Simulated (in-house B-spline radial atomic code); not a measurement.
# Kr¹⁰⁺: excited configurations

Aim: the energies of several excited configurations of Kr¹⁰⁺ above a reference configuration, each from its own self-consistent run.

Program: in-house B-spline radial atomic code version 1. Level of theory: Dirac-Hartree-Fock, average of configuration, Fermi nucleus, basis-set limit. These are calculated values, not measurements, unless marked.

### Step 1. Starting point

- element: krypton (Z = 36)
- charge: +10
- electrons: 26
- configuration: [Ar] 3d8
- Hamiltonian: Dirac-Coulomb
- nucleus: Fermi, rms radius 4.188 fm

Outer shells as boxes (Hund's rule):

[Ar] 3d8
```
[Ar] core
3d [↑↓][↑↓][↑↓][↑ ][↑ ]
```

The boxes draw the filling by Hund's rule, which heavy ions in jj coupling don't follow; these runs average over all states of the configuration.

Settings of the run:

```ini
Z = 36
electrons = 26.0
configuration = [Ar] 3d8
hamiltonian = dirac
method = hf
spin_polarised = False
nucleus = fermi
rms_radius = 4.1884
mass_number = 84
atomic_mass = 83.91149772708
speed_of_light = 137.035999084
```

This reference run was done before. Its total energy is -2752.276257 hartree, and its levels are (the highest eight at most):

| orbital | occupation | energy (eV) | <r> (bohr) |
| --- | --- | --- | --- |
| 2s1/2 | 2 | -2188.26 | 0.1825 |
| 2p1/2 | 2 | -1992.72 | 0.1572 |
| 2p3/2 | 4 | -1938.36 | 0.1611 |
| 3s1/2 | 2 | -514.10 | 0.5154 |
| 3p1/2 | 2 | -442.42 | 0.5149 |
| 3p3/2 | 4 | -433.54 | 0.5235 |
| 3d3/2 | 3.2 | -314.49 | 0.5081 |
| 3d5/2 | 4.8 | -312.97 | 0.5110 |

### Step 2. [Ne] 3s2 3p5 3d8 6p1

Changes to the settings of step 1:

```diff
@@ -2,3 +2,3 @@
 electrons = 26.0
-configuration = [Ar] 3d8
+configuration = [Ne] 3s2 3p5 3d8 6p1
 hamiltonian = dirac
```

Main fields of the result record, rounded:

```text
status: converged
scf [iteration, energy, orbital gradient]:
  - [1, -2702.7302616, 1.71]
  - [2, -2733.86008221, 0.689]
  - [3, -2738.05100939, 0.239]
  - [4, -2738.566452, 0.0806]
  - [5, -2738.62227324, 0.0268]
  - [6, -2738.63039715, 0.00118]
  - [7, -2738.63040905, 1.46e-05]
  - [8, -2738.63040905, 9.5e-07]
  - [9, -2738.63040905, 6.61e-08]
energy [hartree]: {"total": -2738.63040905, "kinetic": 2814.4174724, "nuclear": -6380.1164603, "coulomb": 911.00311521, "exact_exchange": -83.934536359}
breit [hartree]: {"gaunt": 1.554662, "retardation": -0.147994, "frequency_dependence": -0.007192756}
qed [hartree]: {"self_energy": 1.056375, "uehling": -0.1088587, "wichmann_kroll": 0.001232227}
recoil [hartree]: 0.01310189
total_with_corrections [hartree]: -2736.26908285
orbitals [hartree, bohr; first row names the columns]:
  - ["name", "occ", "eps", "<r>"]
  - ["1s1/2", 2.0, -539.68712, 0.041466]
  - ["2s1/2", 2.0, -81.810031, 0.18237]
  - ["2p1/2", 2.0, -74.638525, 0.15725]
  - ["2p3/2", 4.0, -72.637228, 0.16117]
  - ["3s1/2", 2.0, -19.882759, 0.51092]
  - ["3p1/2", 1.6667, -17.372057, 0.50821]
  - ["3p3/2", 3.3333, -17.039784, 0.51647]
  - ["3d3/2", 3.2, -12.651286, 0.4967]
  - ["3d5/2", 4.8, -12.593993, 0.49937]
  - ["6p1/2", 0.33333, -2.297498, 3.5238]
  - ["6p3/2", 0.66667, -2.2833285, 3.5461]
sum_r [bohr^k]: {"-1": 177.2261, "1": 12.52233, "2": 18.76816}
energy_minus_base [hartree]: 13.6458483
energy_minus_base_with_corrections [hartree]: 13.6354479
```

Wall time 0.96 s (1 thread, shared host).

energy_minus_base is the energy less that of the reference run.

### Step 3. Run with [Ne] 3s2 3p5 3d8 5p1

Changes to the settings of step 2:

```diff
@@ -2,3 +2,3 @@
 electrons = 26.0
-configuration = [Ne] 3s2 3p5 3d8 6p1
+configuration = [Ne] 3s2 3p5 3d8 5p1
 hamiltonian = dirac
```

Result record:

```text
status: converged
scf [iteration, energy, orbital gradient]:
  - [1, -2704.16128992, 1.71]
  - [2, -2735.02253091, 0.703]
  - [3, -2739.30288985, 0.24]
  - [4, -2739.8237556, 0.0796]
  - [5, -2739.87891764, 0.0277]
  - [6, -2739.88724758, 0.00117]
  - [7, -2739.88725973, 1.58e-05]
  - [8, -2739.88725973, 1.11e-06]
  - [9, -2739.88725973, 7.39e-08]
energy [hartree]: {"total": -2739.88725973, "kinetic": 2815.68767931, "nuclear": -6387.04574446, "coulomb": 915.433450696, "exact_exchange": -83.9626452786}
breit [hartree]: {"gaunt": 1.555271, "retardation": -0.1481011, "frequency_dependence": -0.007198323}
qed [hartree]: {"self_energy": 1.056366, "uehling": -0.1088565, "wichmann_kroll": 0.001232204}
recoil [hartree]: 0.01310629
total_with_corrections [hartree]: -2737.52544043
orbitals [hartree, bohr; first row names the columns]:
  - ["name", "occ", "eps", "<r>"]
  - ["1s1/2", 2.0, -539.49626, 0.041466]
  - ["2s1/2", 2.0, -81.628158, 0.18237]
  - ["2p1/2", 2.0, -74.455749, 0.15725]
  - ["2p3/2", 4.0, -72.45464, 0.16117]
  - ["3s1/2", 2.0, -19.712339, 0.51107]
  - ["3p1/2", 1.6667, -17.202207, 0.50835]
  - ["3p3/2", 3.3333, -16.870191, 0.51662]
  - ["3d3/2", 3.2, -12.479749, 0.49709]
  - ["3d5/2", 4.8, -12.422533, 0.49977]
  - ["5p1/2", 0.33333, -3.5635111, 2.2543]
  - ["5p3/2", 0.66667, -3.5360618, 2.2724]
sum_r [bohr^k]: {"-1": 177.4186, "1": 11.25429, "2": 10.52338}
energy_minus_base [hartree]: 12.3889977
energy_minus_base_with_corrections [hartree]: 12.3790903
```

Wall time 0.96 s (1 thread, shared host).

### Step 4. Run with [Ne] 3s2 3p5 3d8 5d1

Changes to the settings of step 3:

```diff
@@ -2,3 +2,3 @@
 electrons = 26.0
-configuration = [Ne] 3s2 3p5 3d8 5p1
+configuration = [Ne] 3s2 3p5 3d8 5d1
 hamiltonian = dirac
```

Result record:

```text
status: converged
scf [iteration, energy, orbital gradient]:
  - [1, -2703.72179056, 1.71]
  - [2, -2734.3867414, 0.691]
  - [3, -2738.75354936, 0.237]
  - [4, -2739.28642402, 0.0781]
  - [5, -2739.3413855, 0.0271]
  - [6, -2739.3501779, 0.00122]
  - [7, -2739.35019126, 1.58e-05]
  - [8, -2739.35019126, 1.08e-06]
  - [9, -2739.35019126, 7.7e-08]
energy [hartree]: {"total": -2739.35019126, "kinetic": 2815.11959302, "nuclear": -6385.08686334, "coulomb": 914.568723117, "exact_exchange": -83.9516440497}
breit [hartree]: {"gaunt": 1.554303, "retardation": -0.1479478, "frequency_dependence": -0.007185051}
qed [hartree]: {"self_energy": 1.056345, "uehling": -0.1088574, "wichmann_kroll": 0.001232211}
recoil [hartree]: 0.01310304
total_with_corrections [hartree]: -2736.98919868
orbitals [hartree, bohr; first row names the columns]:
  - ["name", "occ", "eps", "<r>"]
  - ["1s1/2", 2.0, -539.54542, 0.041465]
  - ["2s1/2", 2.0, -81.660599, 0.18237]
  - ["2p1/2", 2.0, -74.489387, 0.15725]
  - ["2p3/2", 4.0, -72.488039, 0.16117]
  - ["3s1/2", 2.0, -19.744092, 0.51111]
  - ["3p1/2", 1.6667, -17.232911, 0.5085]
  - ["3p3/2", 3.3333, -16.900947, 0.51678]
  - ["3d3/2", 3.2, -12.513797, 0.49697]
  - ["3d5/2", 4.8, -12.4566, 0.49965]
  - ["5d3/2", 0.4, -3.0109594, 2.4902]
  - ["5d5/2", 0.6, -3.0062478, 2.4945]
sum_r [bohr^k]: {"-1": 177.3642, "1": 11.48053, "2": 11.79625}
energy_minus_base [hartree]: 12.9260661
energy_minus_base_with_corrections [hartree]: 12.9153321
```

Run time: 0.95 s. Hardware: 1 thread, shared host.

### Step 5. Configuration [Ar] 3d7 5g1

Changes to the settings of step 4:

```diff
@@ -2,3 +2,3 @@
 electrons = 26.0
-configuration = [Ne] 3s2 3p5 3d8 5d1
+configuration = [Ar] 3d7 5g1
 hamiltonian = dirac
```

Result record:

```text
status: converged
scf [iteration, energy, orbital gradient]:
  - [1, -2708.74512998, 1.7]
  - [2, -2739.1599205, 0.663]
  - [3, -2742.77434048, 0.236]
  - [4, -2743.23677906, 0.0822]
  - [5, -2743.2908936, 0.0247]
  - [6, -2743.29779917, 0.000708]
  - [7, -2743.29780304, 1.22e-05]
  - [8, -2743.29780304, 9.24e-07]
  - [9, -2743.29780304, 7.05e-08]
energy [hartree]: {"total": -2743.29780304, "kinetic": 2819.42237347, "nuclear": -6391.3492688, "coulomb": 913.408980877, "exact_exchange": -84.7798885825}
breit [hartree]: {"gaunt": 1.565327, "retardation": -0.1496266, "frequency_dependence": -0.007338896}
qed [hartree]: {"self_energy": 1.056629, "uehling": -0.1088508, "wichmann_kroll": 0.001232159}
recoil [hartree]: 0.01314044
total_with_corrections [hartree]: -2740.92729084
orbitals [hartree, bohr; first row names the columns]:
  - ["name", "occ", "eps", "<r>"]
  - ["1s1/2", 2.0, -539.43443, 0.041471]
  - ["2s1/2", 2.0, -81.76402, 0.18242]
  - ["2p1/2", 2.0, -74.578452, 0.15707]
  - ["2p3/2", 4.0, -72.579948, 0.16098]
  - ["3s1/2", 2.0, -19.919231, 0.51]
  - ["3p1/2", 2.0, -17.267308, 0.50802]
  - ["3p3/2", 4.0, -16.932248, 0.51631]
  - ["3d3/2", 2.8, -12.644748, 0.49505]
  - ["3d5/2", 4.2, -12.586751, 0.49773]
  - ["5g7/2", 0.44444, -2.4234754, 2.4909]
  - ["5g9/2", 0.55556, -2.4233388, 2.4911]
sum_r [bohr^k]: {"-1": 177.5381, "1": 11.47475, "2": 11.53059}
energy_minus_base [hartree]: 8.97845435
energy_minus_base_with_corrections [hartree]: 8.97723989
```

It took 1.1 s on 1 thread, shared host.

### Step 6. [Ne] 3s2 3p5 3d8 5g1

Changes to the settings of step 5:

```diff
@@ -2,3 +2,3 @@
 electrons = 26.0
-configuration = [Ar] 3d7 5g1
+configuration = [Ne] 3s2 3p5 3d8 5g1
 hamiltonian = dirac
```

Result record:

```text
status: converged
scf [iteration, energy, orbital gradient]:
  - [1, -2702.69843466, 1.71]
  - [2, -2734.01554354, 0.689]
  - [3, -2738.18686441, 0.24]
  - [4, -2738.70155804, 0.0812]
  - [5, -2738.75793158, 0.0266]
  - [6, -2738.76597067, 0.00118]
  - [7, -2738.76598277, 1.34e-05]
  - [8, -2738.76598277, 6.42e-07]
  - [9, -2738.76598277, 5.22e-08]
energy [hartree]: {"total": -2738.76598278, "kinetic": 2814.53855831, "nuclear": -6382.39430912, "coulomb": 912.998782207, "exact_exchange": -83.9090141774}
breit [hartree]: {"gaunt": 1.554006, "retardation": -0.1478767, "frequency_dependence": -0.007186758}
qed [hartree]: {"self_energy": 1.056385, "uehling": -0.1088609, "wichmann_kroll": 0.001232252}
recoil [hartree]: 0.0131068
total_with_corrections [hartree]: -2736.40517765
orbitals [hartree, bohr; first row names the columns]:
  - ["name", "occ", "eps", "<r>"]
  - ["1s1/2", 2.0, -539.62211, 0.041466]
  - ["2s1/2", 2.0, -81.735291, 0.18236]
  - ["2p1/2", 2.0, -74.564798, 0.15724]
  - ["2p3/2", 4.0, -72.563287, 0.16116]
  - ["3s1/2", 2.0, -19.79579, 0.51077]
  - ["3p1/2", 1.6667, -17.284638, 0.50807]
  - ["3p3/2", 3.3333, -16.952098, 0.51632]
  - ["3d3/2", 3.2, -12.56553, 0.49635]
  - ["3d5/2", 4.8, -12.508157, 0.49902]
  - ["5g7/2", 0.44444, -2.4235985, 2.4906]
  - ["5g9/2", 0.55556, -2.4234614, 2.4908]
sum_r [bohr^k]: {"-1": 177.2894, "1": 11.47049, "2": 11.53366}
energy_minus_base [hartree]: 13.5102746
energy_minus_base_with_corrections [hartree]: 13.4993531
```

It took 1.1 s on 1 thread, shared host.

### Step 7. Configuration [Ar] 3d7 7s1

Changes to the settings of step 6:

```diff
@@ -2,3 +2,3 @@
 electrons = 26.0
-configuration = [Ne] 3s2 3p5 3d8 5g1
+configuration = [Ar] 3d7 7s1
 hamiltonian = dirac
```

Result record:

```text
status: converged
scf [iteration, energy, orbital gradient]:
  - [1, -2708.10668574, 1.71]
  - [2, -2738.41820419, 0.663]
  - [3, -2742.0557159, 0.236]
  - [4, -2742.519344, 0.0818]
  - [5, -2742.57314391, 0.0247]
  - [6, -2742.58011328, 0.000697]
  - [7, -2742.58011685, 1.05e-05]
  - [8, -2742.58011685, 7.12e-07]
  - [9, -2742.58011685, 6.06e-08]
energy [hartree]: {"total": -2742.58011685, "kinetic": 2818.72825606, "nuclear": -6385.58707575, "coulomb": 909.075573383, "exact_exchange": -84.7968705437}
breit [hartree]: {"gaunt": 1.565605, "retardation": -0.1496549, "frequency_dependence": -0.007337129}
qed [hartree]: {"self_energy": 1.056846, "uehling": -0.1088714, "wichmann_kroll": 0.00123239}
recoil [hartree]: 0.01313533
total_with_corrections [hartree]: -2740.20916185
orbitals [hartree, bohr; first row names the columns]:
  - ["name", "occ", "eps", "<r>"]
  - ["1s1/2", 2.0, -539.6005, 0.041471]
  - ["2s1/2", 2.0, -81.935625, 0.18242]
  - ["2p1/2", 2.0, -74.748393, 0.15708]
  - ["2p3/2", 4.0, -72.749988, 0.16098]
  - ["3s1/2", 2.0, -20.097813, 0.51003]
  - ["3p1/2", 2.0, -17.444423, 0.50812]
  - ["3p3/2", 4.0, -17.109508, 0.51642]
  - ["3d3/2", 2.8, -12.821083, 0.49523]
  - ["3d5/2", 4.2, -12.76313, 0.49791]
  - ["7s1/2", 1.0, -1.7057443, 4.851]
sum_r [bohr^k]: {"-1": 177.3781, "1": 13.83666, "2": 30.98004}
energy_minus_base [hartree]: 9.69614054
energy_minus_base_with_corrections [hartree]: 9.69536889
```

It took 0.93 s on 1 thread, shared host.

### Step 8. Configuration [Ne] 3s2 3p5 3d8 7g1

Changes to the settings of step 7:

```diff
@@ -2,3 +2,3 @@
 electrons = 26.0
-configuration = [Ar] 3d7 7s1
+configuration = [Ne] 3s2 3p5 3d8 7g1
 hamiltonian = dirac
```

Result record:

```text
status: converged
scf [iteration, energy, orbital gradient]:
  - [1, -2701.50276727, 1.71]
  - [2, -2732.83140139, 0.689]
  - [3, -2737.00093706, 0.24]
  - [4, -2737.51539261, 0.0812]
  - [5, -2737.57172432, 0.0266]
  - [6, -2737.57976092, 0.00118]
  - [7, -2737.57977301, 1.37e-05]
  - [8, -2737.57977301, 6.84e-07]
  - [9, -2737.57977301, 5.37e-08]
energy [hartree]: {"total": -2737.57977301, "kinetic": 2813.35217411, "nuclear": -6374.62416999, "coulomb": 907.601084678, "exact_exchange": -83.9088618094}
breit [hartree]: {"gaunt": 1.554007, "retardation": -0.1478768, "frequency_dependence": -0.007186762}
qed [hartree]: {"self_energy": 1.056385, "uehling": -0.1088609, "wichmann_kroll": 0.001232252}
recoil [hartree]: 0.01309903
total_with_corrections [hartree]: -2735.21897484
orbitals [hartree, bohr; first row names the columns]:
  - ["name", "occ", "eps", "<r>"]
  - ["1s1/2", 2.0, -539.83794, 0.041466]
  - ["2s1/2", 2.0, -81.951152, 0.18236]
  - ["2p1/2", 2.0, -74.780654, 0.15724]
  - ["2p3/2", 4.0, -72.779145, 0.16116]
  - ["3s1/2", 2.0, -20.011748, 0.51077]
  - ["3p1/2", 1.6667, -17.500587, 0.50806]
  - ["3p3/2", 3.3333, -17.168047, 0.51631]
  - ["3d3/2", 3.2, -12.781448, 0.49634]
  - ["3d5/2", 4.8, -12.724075, 0.49901]
  - ["7g7/2", 0.44444, -1.2373362, 5.7527]
  - ["7g9/2", 0.55556, -1.2372912, 5.7529]
sum_r [bohr^k]: {"-1": 177.0735, "1": 14.73246, "2": 42.19415}
energy_minus_base [hartree]: 14.6964844
energy_minus_base_with_corrections [hartree]: 14.6855559
```

Wall time 1.2 s (1 thread, shared host).

### Step 9. [Ar] 3d7 5f1

Changes to the settings of step 8:

```diff
@@ -2,3 +2,3 @@
 electrons = 26.0
-configuration = [Ne] 3s2 3p5 3d8 7g1
+configuration = [Ar] 3d7 5f1
 hamiltonian = dirac
```

Result record:

```text
status: converged
scf [iteration, energy, orbital gradient]:
  - [1, -2708.92824103, 1.7]
  - [2, -2739.15787516, 0.666]
  - [3, -2742.85685461, 0.236]
  - [4, -2743.32630017, 0.0812]
  - [5, -2743.38021766, 0.0249]
  - [6, -2743.38730421, 0.000717]
  - [7, -2743.38730846, 1.29e-05]
  - [8, -2743.38730846, 1.15e-06]
  - [9, -2743.38730846, 8.71e-08]
energy [hartree]: {"total": -2743.38730846, "kinetic": 2819.50928477, "nuclear": -6392.12595733, "coulomb": 914.040759371, "exact_exchange": -84.8113952703}
breit [hartree]: {"gaunt": 1.565298, "retardation": -0.1496342, "frequency_dependence": -0.007338212}
qed [hartree]: {"self_energy": 1.056619, "uehling": -0.1088501, "wichmann_kroll": 0.001232151}
recoil [hartree]: 0.0131364
total_with_corrections [hartree]: -2741.01684514
orbitals [hartree, bohr; first row names the columns]:
  - ["name", "occ", "eps", "<r>"]
  - ["1s1/2", 2.0, -539.41236, 0.041471]
  - ["2s1/2", 2.0, -81.739352, 0.18241]
  - ["2p1/2", 2.0, -74.554233, 0.15707]
  - ["2p3/2", 4.0, -72.55564, 0.16097]
  - ["3s1/2", 2.0, -19.893991, 0.51018]
  - ["3p1/2", 2.0, -17.242706, 0.50826]
  - ["3p3/2", 4.0, -16.907895, 0.51657]
  - ["3d3/2", 2.8, -12.621252, 0.49552]
  - ["3d5/2", 4.2, -12.563315, 0.49821]
  - ["5f5/2", 0.42857, -2.5131853, 2.7031]
  - ["5f7/2", 0.57143, -2.5130281, 2.7035]
sum_r [bohr^k]: {"-1": 177.5597, "1": 11.6922, "2": 13.13609}
energy_minus_base [hartree]: 8.88894893
energy_minus_base_with_corrections [hartree]: 8.88768559
```

Wall time 1.2 s (1 thread, shared host).

### Step 10. All configurations in order

| net move | configuration | energy above the reference (eV) | with Breit, QED, recoil (eV) | largest <r> (bohr) |
| --- | --- | --- | --- | --- |
| 3d → 5f | [Ar] 3d7 5f1 | 241.88 | 241.85 | 2.70 |
| 3d → 5g | [Ar] 3d7 5g1 | 244.32 | 244.28 | 2.49 |
| 3d → 7s | [Ar] 3d7 7s1 | 263.85 | 263.82 | 4.85 |
| 3p → 5p | [Ne] 3s2 3p5 3d8 5p1 | 337.12 | 336.85 | 2.27 |
| 3p → 5d | [Ne] 3s2 3p5 3d8 5d1 | 351.74 | 351.44 | 2.49 |
| 3p → 5g | [Ne] 3s2 3p5 3d8 5g1 | 367.63 | 367.34 | 2.49 |
| 3p → 6p | [Ne] 3s2 3p5 3d8 6p1 | 371.32 | 371.04 | 3.55 |
| 3p → 7g | [Ne] 3s2 3p5 3d8 7g1 | 399.91 | 399.61 | 5.75 |

Quantum defects of the promoted electron, δ = n − ζ/√(−2ε) with ζ = 11 and ε its orbital energy in hartree:

| promotion | δ |
| --- | --- |
| 3d → 5f | 0.093 |
| 3d → 5g | 0.004 |
| 3d → 7s | 1.044 |
| 3p → 5p | 0.869 |
| 3p → 5d | 0.515 |
| 3p → 5g | 0.004 |
| 3p → 6p | 0.858 |
| 3p → 7g | 0.007 |

What this shows: At the bottom stands 3d → 5f (241.88 eV), at the top 3p → 7g (399.91 eV). Koopmans' estimate of the ionisation threshold is 312.97 eV; 5 configurations exceed it by over 2 % and could autoionise. Of those tabulated, the defect is largest for 7s (1.04) and least for 5g (0.00): low angular momentum penetrates the core, high angular momentum stays outside it. Two partly filled shells share a symmetry and can mix in the average, which may lower the energy, for: 3p → 5p; 3p → 5d; 3p → 6p. These are averages over configurations, without correlation, not spectroscopic levels.
